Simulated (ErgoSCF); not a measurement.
# UPBE0/pcseg-0 run of C7H5F3 (benzotrifluoride)

What is the vertical ionisation energy of C7H5F3 (benzotrifluoride) at UPBE0/pcseg-0? 

Program for the calculation: ErgoSCF 3.8.

5 further runs of the same task are left out: 2 that didn't finish, 3 set aside as unsound or not needed.

## 1. The structure to begin with

C7H5F3: 15 atoms, total charge 0, spin state singlet. SMILES: `FC(F)(F)c1ccccc1`. The coordinates come from a GFN2-xTB relaxation.

Bond lengths: F1–C2 1.343 Å, C2–F3 1.342 Å, C2–F4 1.350 Å, C2–C5 1.502 Å, C5–C6 1.389 Å, C6–C7 1.383 Å, C7–C8 1.385 Å, C8–C9 1.385 Å, C5–C10 1.388 Å, C9–C10 1.384 Å, C6–H11 1.079 Å, C7–H12 1.079 Å, C8–H13 1.080 Å, C9–H14 1.079 Å, C10–H15 1.079 Å. Some angles: F1–C2–F3 106.5°, F1–C2–F4 106.0°, F1–C2–C5 112.9°, F3–C2–F4 106.0°, F3–C2–C5 113.0°, F4–C2–C5 111.9°, C2–C5–C6 119.6°, C2–C5–C10 119.6°, C6–C5–C10 120.8°, C5–C6–C7 119.4°.

## 2. The energy at UPBE0/pcseg-0

job.ego

```
set_nthreads("env")
molecule_inline
F     -1.36761369    -2.38963427    -4.89325683
C      0.31445043    -0.69694989    -4.03197635
F      2.60234185    -1.53687646    -4.73312144
F     -0.09032891     1.43760915    -5.36763478
C      0.10544672    -0.25441383    -1.23580530
C      2.23280590     0.45279728     0.12774549
C      2.01679131     0.91474083     2.69178258
C     -0.30456716     0.68015023     3.87866287
C     -2.42109821    -0.01838704     2.50675950
C     -2.22793041    -0.48541395    -0.05856261
H      4.03337475     0.62691664    -0.81403732
H      3.66438683     1.46066381     3.76189669
H     -0.46419233     1.04343118     5.88005291
H     -4.22930155    -0.19995192     3.43183713
H     -3.86456551    -1.03468175    -1.14434255
EOF
scf.max_number_of_iterations = 150
scf.starting_guess_disturbance = 0.02
basis = "pcseg-0"
tmpdir = "."
scf.force_unrestricted = 1
scf.output_mulliken_pop = 1
XC.type = "LMG"
run "PBE0"
```

The basis set pcseg-0 is read from a file made from the Basis Set Exchange's data (not shown).

The run is started by

```console
$ ergo job.ego
```

Log:

```text
[...]
INDF Weighted mixed functional:
[...]
INSC Energy   1 =       -362.78564733669
[...]
INDE PURIFICATION CONVERGED after 38 iterations
[...]
INDE PURIFICATION CONVERGED after 38 iterations
[...]
INDE PURIFICATION CONVERGED after 29 iterations
[...]
INDE E(LUMO) - E(HOMO) <=          0.30039073458 =          8.17404834255 eV
[...]
INSC Energy  22 =       -567.14834170949  ( diff     -0.000000000009550 )
[...]
RESC CONVERGED after  22 iterations.
RESC FINAL ENERGY:       -567.14834170949
RESC FINAL <S2> =          0.00000000000
[...]
INSC SCF: dipole_moment_x [atomic units] =      -0.08812509
INSC SCF: dipole_moment_y [atomic units] =       0.18421078
INSC SCF: dipole_moment_z [atomic units] =       1.21462215
[...]
```

Wall time 86 s (1 thread of Intel Xeon 6975P-C (Granite Rapids), shared host); peak memory 0.27 GiB.

## 3. The doublet cation at the same level

input.ego

```
# C7H5F3
set_nthreads(1)
basis = "pcseg-0"
scf.starting_guess_disturbance = 0.02
charge = 1
XC.type = "LMG"
scf.max_number_of_iterations = 150
tmpdir = "."
spin_polarization = 1
scf.output_mulliken_pop = 1
molecule_inline
F     -1.36761369    -2.38963427    -4.89325683
C      0.31445043    -0.69694989    -4.03197635
F      2.60234185    -1.53687646    -4.73312144
F     -0.09032891     1.43760915    -5.36763478
C      0.10544672    -0.25441383    -1.23580530
C      2.23280590     0.45279728     0.12774549
C      2.01679131     0.91474083     2.69178258
C     -0.30456716     0.68015023     3.87866287
C     -2.42109821    -0.01838704     2.50675950
C     -2.22793041    -0.48541395    -0.05856261
H      4.03337475     0.62691664    -0.81403732
H      3.66438683     1.46066381     3.76189669
H     -0.46419233     1.04343118     5.88005291
H     -4.22930155    -0.19995192     3.43183713
H     -3.86456551    -1.03468175    -1.14434255
EOF
run "PBE0"
```

The basis set pcseg-0 is read from a file made from the Basis Set Exchange's data (not shown).

The run is started by

```console
$ ergo input.ego
```

Log:

```text
[...]
INDF Weighted mixed functional:
[...]
INSC Energy   1 =       -359.74049680663
[...]
INDE PURIFICATION CONVERGED after 38 iterations
[...]
INDE PURIFICATION CONVERGED after 45 iterations
[...]
INDE PURIFICATION CONVERGED after 35 iterations
[...]
INDE E(LUMO) - E(HOMO) <=          0.09752943862 =          2.65391123723 eV
[...]
INSC Energy 125 =       -566.77353943586  ( diff     -0.000000000000455 )
[...]
RESC CONVERGED after 125 iterations.
RESC FINAL ENERGY:       -566.77353943586
RESC FINAL <S2> =          0.76765350027
[...]
INSC SCF: dipole_moment_x [atomic units] =      -0.16021471
INSC SCF: dipole_moment_y [atomic units] =       0.35738975
INSC SCF: dipole_moment_z [atomic units] =       2.25293485
[...]
```

Wall time 8.8 min (1 thread of Intel Xeon 6975P-C (Granite Rapids), shared host); peak memory 0.27 GiB.

## 4. Results

At UPBE0/pcseg-0:

| quantity | value |
| --- | --- |
| singlet C7H5F3: total energy | -567.14834 Eh |
| singlet C7H5F3: dipole moment | 3.13 D |
| doublet cation: total energy | -566.77354 Eh |
| doublet cation: ⟨S²⟩ | 0.768 |
| vertical ionisation energy (to the doublet cation) | 10.199 eV |

What this shows: Removing an electron at fixed nuclei costs 10.20 eV (235 kcal/mol). Mulliken charges (singlet C7H5F3) run from -0.36 on C5 to +1.05 on C2.
